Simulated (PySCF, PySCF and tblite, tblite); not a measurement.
# cyclopropylboronic acid (C₃H₇BO₂): a path driven as rotation about a bond, and NMR exchange, part 3 of 3

PySCF and tblite. Atoms count from 0. Earlier steps stand in the parts before.

## 14. Shieldings, start: PBE0/def2-SVP

Job settings and geometry (Å):

```
{"job": {"kind": "nmr", "xc": "PBE0", "basis": "def2-SVP", "pop": false}, "charge": 0, "multiplicity": 1}
O      2.315722     0.842221     0.039149
B      1.230583     0.013535    -0.008333
O      1.461702    -1.315371    -0.070357
C     -0.251978     0.541697     0.005943
C     -1.329094    -0.224708     0.740702
C     -1.334474    -0.200354    -0.744974
H      2.133559     1.778516     0.084738
H      2.392200    -1.541730    -0.074663
H     -0.376990     1.621331     0.025462
H     -1.035644    -1.140000     1.229661
H     -2.078493     0.342106     1.272871
H     -1.043049    -1.099056    -1.264930
H     -2.088432     0.382299    -1.252996
```

The program printed:

```text
coarse grid: 10856 points
cycle   1  E = -293.1813765946  dE =  8.670e-01  |g| = 8.355e-01  |ddm| = 3.694e+00
cycle   2  E = -293.0891492027  dE =  9.223e-02  |g| = 1.103e+00  |ddm| = 1.603e+00
cycle   3  E = -293.3167295861  dE = -2.276e-01  |g| = 6.814e-02  |ddm| = 9.524e-01
cycle   4  E = -293.3175827685  dE = -8.532e-04  |g| = 3.142e-02  |ddm| = 9.059e-02
cycle   5  E = -293.3178208277  dE = -2.381e-04  |g| = 5.249e-03  |ddm| = 3.324e-02
cycle   6  E = -293.3178266780  dE = -5.850e-06  |g| = 1.492e-03  |ddm| = 5.916e-03
final grid: 104856 points
cycle   7  E = -293.3699285751  dE = -3.700e-05  |g| = 8.658e-03  |ddm| = 2.914e-02
cycle   8  E = -293.3699158466  dE =  1.273e-05  |g| = 1.171e-02  |ddm| = 1.707e-02
cycle   9  E = -293.3699460979  dE = -3.025e-05  |g| = 5.909e-04  |ddm| = 9.643e-03
cycle  10  E = -293.3699461660  dE = -6.816e-08  |g| = 2.108e-04  |ddm| = 6.452e-04
cycle  11  E = -293.3699461754  dE = -9.326e-09  |g| = 2.942e-05  |ddm| = 2.193e-04
cycle  12  E = -293.3699461755  dE = -1.626e-10  |g| = 1.371e-05  |ddm| = 4.046e-05
converged SCF energy = -293.3699461755

GIAO shielding tensors (ppm)
atom      isotropic    diamagn.    paramagn.     s11        s22        s33       span
  0 O      226.492     380.428    -153.936    109.764    284.544    285.169    175.405
  1 B       82.857     204.229    -121.372     59.015     86.368    103.188     44.173
  2 O      250.480     378.717    -128.237    155.662    284.800    310.977    155.314
  3 C      197.138     251.660     -54.523    165.392    187.678    238.344     72.952
  4 C      190.304     250.470     -60.166    164.086    187.411    219.416     55.330
  5 C      190.413     250.513     -60.100    164.195    187.397    219.647     55.452
  6 H       27.708      32.411      -4.703     22.075     24.944     36.104     14.029
  7 H       28.305      29.588      -1.283     22.154     23.655     39.105     16.951
  8 H       32.569      33.638      -1.069     25.493     29.881     42.333     16.840
  9 H       31.352      32.119      -0.767     25.151     28.916     39.991     14.840
 10 H       31.393      30.749       0.644     25.614     27.105     41.460     15.846
 11 H       31.321      32.104      -0.783     25.083     28.921     39.961     14.878
 12 H       31.395      30.738       0.658     25.604     27.117     41.465     15.861
```

Run time: 7.3 s. Hardware: 1 thread of Arm Neoverse V2, shared host; peak memory 0.55 GiB.

In short: HOMO -8.07 eV, LUMO 1.66 eV; dipole 1.37 D.

## 15. Single-point energy, saddle of leg 1: PBE0/def2-SVP

Job settings and geometry (Å):

```
{"job": {"kind": "sp", "xc": "PBE0", "basis": "def2-SVP", "pop": false}, "charge": 0, "multiplicity": 1}
O      2.312937     0.984563    -0.100472
B      1.296275     0.092189    -0.088867
O      1.623042    -1.224740    -0.277965
C     -0.211002     0.555994     0.033069
C     -1.236481    -0.313221     0.728245
C     -1.285646    -0.168404    -0.749378
H      2.078172     1.911055    -0.078060
H      1.748225    -1.797080     0.468688
H     -0.381712     1.623587     0.145793
H     -0.903985    -1.255794     1.136354
H     -1.992626     0.177012     1.323301
H     -0.970704    -1.005872    -1.352122
H     -2.076496     0.420711    -1.188586
```

The program printed:

```text
coarse grid: 10856 points
cycle   1  E = -293.1564163013  dE =  8.723e-01  |g| = 8.608e-01  |ddm| = 3.685e+00
cycle   2  E = -293.0441466629  dE =  1.123e-01  |g| = 1.168e+00  |ddm| = 1.768e+00
cycle   3  E = -293.2996683812  dE = -2.555e-01  |g| = 8.089e-02  |ddm| = 1.109e+00
cycle   4  E = -293.3008931649  dE = -1.225e-03  |g| = 3.716e-02  |ddm| = 1.056e-01
cycle   5  E = -293.3012235535  dE = -3.304e-04  |g| = 6.798e-03  |ddm| = 3.834e-02
cycle   6  E = -293.3012315511  dE = -7.998e-06  |g| = 2.862e-03  |ddm| = 7.524e-03
final grid: 104856 points
cycle   7  E = -293.3533866144  dE = -3.397e-05  |g| = 9.270e-03  |ddm| = 2.851e-02
cycle   8  E = -293.3533669562  dE =  1.966e-05  |g| = 1.356e-02  |ddm| = 1.862e-02
cycle   9  E = -293.3534056036  dE = -3.865e-05  |g| = 8.076e-04  |ddm| = 1.099e-02
cycle  10  E = -293.3534057397  dE = -1.361e-07  |g| = 2.255e-04  |ddm| = 8.557e-04
cycle  11  E = -293.3534057501  dE = -1.047e-08  |g| = 5.250e-05  |ddm| = 2.390e-04
cycle  12  E = -293.3534057506  dE = -4.268e-10  |g| = 2.295e-05  |ddm| = 6.035e-05
converged SCF energy = -293.3534057506
```

It took 3.8 s on 1 thread of Arm Neoverse V2, shared host; peak memory 0.55 GiB.

In short: HOMO -7.91 eV, LUMO 1.16 eV; dipole 1.96 D.

## 16. Shieldings, end: PBE0/def2-SVP

Job settings and geometry (Å):

```
{"job": {"kind": "nmr", "xc": "PBE0", "basis": "def2-SVP", "pop": false}, "charge": 0, "multiplicity": 1}
O      2.356575     1.055161    -0.067221
B      1.362735     0.135341    -0.047119
O      1.758835    -1.157344    -0.078800
C     -0.167795     0.552419     0.010902
C     -1.168564    -0.282727     0.777584
C     -1.219795    -0.260049    -0.710038
H      2.081330     1.969524    -0.044366
H      1.051171    -1.799990    -0.063883
H     -0.369590     1.619845     0.033826
H     -0.814355    -1.176225     1.272040
H     -1.942098     0.231610     1.327559
H     -0.901896    -1.137847    -1.254610
H     -2.028895     0.269931    -1.189429
```

The program printed:

```text
coarse grid: 10856 points
cycle   1  E = -293.1691985931  dE =  8.767e-01  |g| = 8.509e-01  |ddm| = 3.690e+00
cycle   2  E = -293.0570245030  dE =  1.122e-01  |g| = 1.164e+00  |ddm| = 1.690e+00
cycle   3  E = -293.3098156235  dE = -2.528e-01  |g| = 8.379e-02  |ddm| = 1.046e+00
cycle   4  E = -293.3112124162  dE = -1.397e-03  |g| = 3.511e-02  |ddm| = 1.094e-01
cycle   5  E = -293.3115152382  dE = -3.028e-04  |g| = 5.750e-03  |ddm| = 3.720e-02
cycle   6  E = -293.3115224036  dE = -7.165e-06  |g| = 1.314e-03  |ddm| = 6.707e-03
final grid: 104856 points
cycle   7  E = -293.3646603163  dE = -4.519e-05  |g| = 8.714e-03  |ddm| = 3.463e-02
cycle   8  E = -293.3646461459  dE =  1.417e-05  |g| = 1.203e-02  |ddm| = 1.772e-02
cycle   9  E = -293.3646781727  dE = -3.203e-05  |g| = 7.342e-04  |ddm| = 1.018e-02
cycle  10  E = -293.3646782778  dE = -1.051e-07  |g| = 2.386e-04  |ddm| = 8.354e-04
cycle  11  E = -293.3646782896  dE = -1.181e-08  |g| = 3.934e-05  |ddm| = 2.490e-04
cycle  12  E = -293.3646782899  dE = -3.125e-10  |g| = 1.414e-05  |ddm| = 5.039e-05
converged SCF energy = -293.3646782899

GIAO shielding tensors (ppm)
atom      isotropic    diamagn.    paramagn.     s11        s22        s33       span
  0 O      221.242     377.487    -156.245     91.167    279.360    293.198    202.032
  1 B       83.227     203.633    -120.406     63.893     82.040    103.749     39.857
  2 O      248.281     380.875    -132.594    129.086    279.684    336.073    206.987
  3 C      196.460     253.151     -56.691    164.701    186.955    237.724     73.023
  4 C      191.143     251.785     -60.642    164.852    187.512    221.065     56.213
  5 C      191.151     251.792     -60.641    164.868    187.544    221.040     56.172
  6 H       27.686      31.813      -4.126     22.295     25.484     35.279     12.984
  7 H       28.694      33.881      -5.187     21.153     29.809     35.120     13.967
  8 H       32.398      34.273      -1.875     25.359     29.637     42.198     16.839
  9 H       31.809      33.428      -1.619     25.717     29.512     40.198     14.481
 10 H       31.310      31.282       0.028     25.393     27.038     41.498     16.106
 11 H       31.807      33.418      -1.611     25.718     29.505     40.199     14.482
 12 H       31.311      31.278       0.033     25.395     27.038     41.500     16.105
```

It took 7.3 s on 1 thread of Arm Neoverse V2, shared host; peak memory 0.56 GiB.

Key values: HOMO -8.20 eV, LUMO 1.35 eV; dipole 2.72 D.

## 17. Second level: PBE0/def2-SVP + D3(BJ)

Job settings and geometry (Å):

```
{"job": {"smiles": "OB(O)C1CC1", "charge": 0, "mult": 1, "motion": "rotation", "what": "boronate", "atoms": [1, 2], "drives": [{"terms": [["t", [0, 1, 2, 7], 0.5], ["t", [3, 1, 2, 7], 0.5]], "by": 180, "n": 12}], "study": "path", "level": {"kind": "nmr", "xc": "PBE0", "basis": "def2-SVP", "wide": true}, "fields": [200, 270, 900], "first": 0, "seed": 817, "kind": "pathvar"}, "charge": 0, "multiplicity": 1}
O      2.315722     0.842221     0.039149
B      1.230583     0.013535    -0.008333
O      1.461702    -1.315371    -0.070357
C     -0.251978     0.541697     0.005943
C     -1.329094    -0.224708     0.740702
C     -1.334474    -0.200354    -0.744974
H      2.133559     1.778516     0.084738
H      2.392200    -1.541730    -0.074663
H     -0.376990     1.621331     0.025462
H     -1.035644    -1.140000     1.229661
H     -2.078493     0.342106     1.272871
H     -1.043049    -1.099056    -1.264930
H     -2.088432     0.382299    -1.252996
```

The program printed:

```text
stationary points (kcal/mol above the start)
  n  kind          group   xTB      DFT    lowest mode
  0  minimum      Cs       0.00     0.00      46.6
  1  saddle       C1      11.65    10.33    -627.1
  2  minimum      Cs       3.85     3.17      58.4

GFN2-xTB energies: T/K, barrier G, reaction G (kcal/mol), k forward, k back (1/s)
 150.00    10.41     3.78    0.00421   1.37e+03
 200.00    10.42     3.80       34.5   4.86e+05
 250.00    10.42     3.81   8.04e+03   1.71e+07
 298.15    10.44     3.81   2.79e+05   1.74e+08
 350.00    10.45     3.82   4.33e+06   1.05e+09
 400.00    10.48     3.82   3.15e+07   3.87e+09
 500.00    10.54     3.83   5.17e+08   2.43e+10

BHandHLYP/pcSseg-1 + D3(BJ), IEF-PCM methanol energies: T/K, barrier G, reaction G (kcal/mol), k forward, k back (1/s)
 150.00     7.39     0.85        107   1.84e+03
 200.00     7.39     0.86   6.96e+04   6.07e+05
 250.00     7.40     0.87   3.54e+06   2.04e+07
 298.15     7.41     0.88   4.59e+07   2.02e+08
 350.00     7.43     0.88   3.35e+08    1.2e+09
 400.00     7.45     0.89   1.42e+09   4.33e+09
 500.00     7.51     0.89   1.08e+10   2.66e+10

PBE0/def2-SVP + D3(BJ) energies: T/K, barrier G, reaction G (kcal/mol), k forward, k back (1/s)
 150.00     9.09     3.11      0.359   1.23e+04
 200.00     9.09     3.13        969   2.52e+06
 250.00     9.10     3.14   1.16e+05   6.38e+07
 298.15     9.11     3.14   2.61e+06   5.25e+08
 350.00     9.13     3.15   2.91e+07    2.7e+09
 400.00     9.15     3.15   1.67e+08   8.81e+09
 500.00     9.21     3.16   1.96e+09    4.7e+10
```

Run time: 85 s. Hardware: 1 thread of Arm Neoverse V2, shared host; peak memory 0.72 GiB. This counts the runs that the step sums up.

Barriers by level (kcal/mol; entropies in cal/(mol K)). Zero-point and thermal terms come from xTB in every row. ΔG‡ leaves symmetry out; the rate counts equivalent paths (a factor of 2); effective ΔG‡, where given, is the barrier that would give that rate by Eyring's equation alone:

```
                                        level    ΔE‡  with zero-point    ΔH‡   ΔS‡  ΔG‡ (298 K)  ΔE of reaction  k at 298 K (1/s)  effective ΔG‡
                                     GFN2-xTB  11.65            10.41  10.35  -0.3        10.44            3.85           2.8e+05          10.02
BHandHLYP/pcSseg-1 + D3(BJ), IEF-PCM methanol   8.63             7.39   7.32  -0.3         7.41            0.91           4.6e+07           7.00
                       PBE0/def2-SVP + D3(BJ)  10.33             9.09   9.02  -0.3         9.11            3.17           2.6e+06           8.70
```

## 18. Summary of results

This closing draws on all 3 parts.

| quantity | value |
| --- | --- |
| barrier (BHandHLYP/pcSseg-1 + D3(BJ), IEF-PCM methanol) | ΔE‡ 8.6, ΔG‡(298 K) 7.4 kcal/mol |
| barrier (GFN2-xTB) | ΔE‡ 11.7 kcal/mol |
| rate at 298 K | 4.6e+07 s⁻¹ |
| end of the path | 0.9 kcal/mol from the start |

What this shows: DFT puts the top 8.6 kcal/mol above the start (xTB: 11.7); the rate from the DFT barrier is 4.6e+07 s⁻¹ at 298 K. An error of 1.4 kcal/mol changes that rate tenfold. LC-wPBE/pcSseg-1 + D3(BJ), IEF-PCM methanol moves the barrier from 8.6 to 8.9 kcal/mol. PBE0/def2-SVP + D3(BJ) moves the barrier from 8.6 to 10.3 kcal/mol.
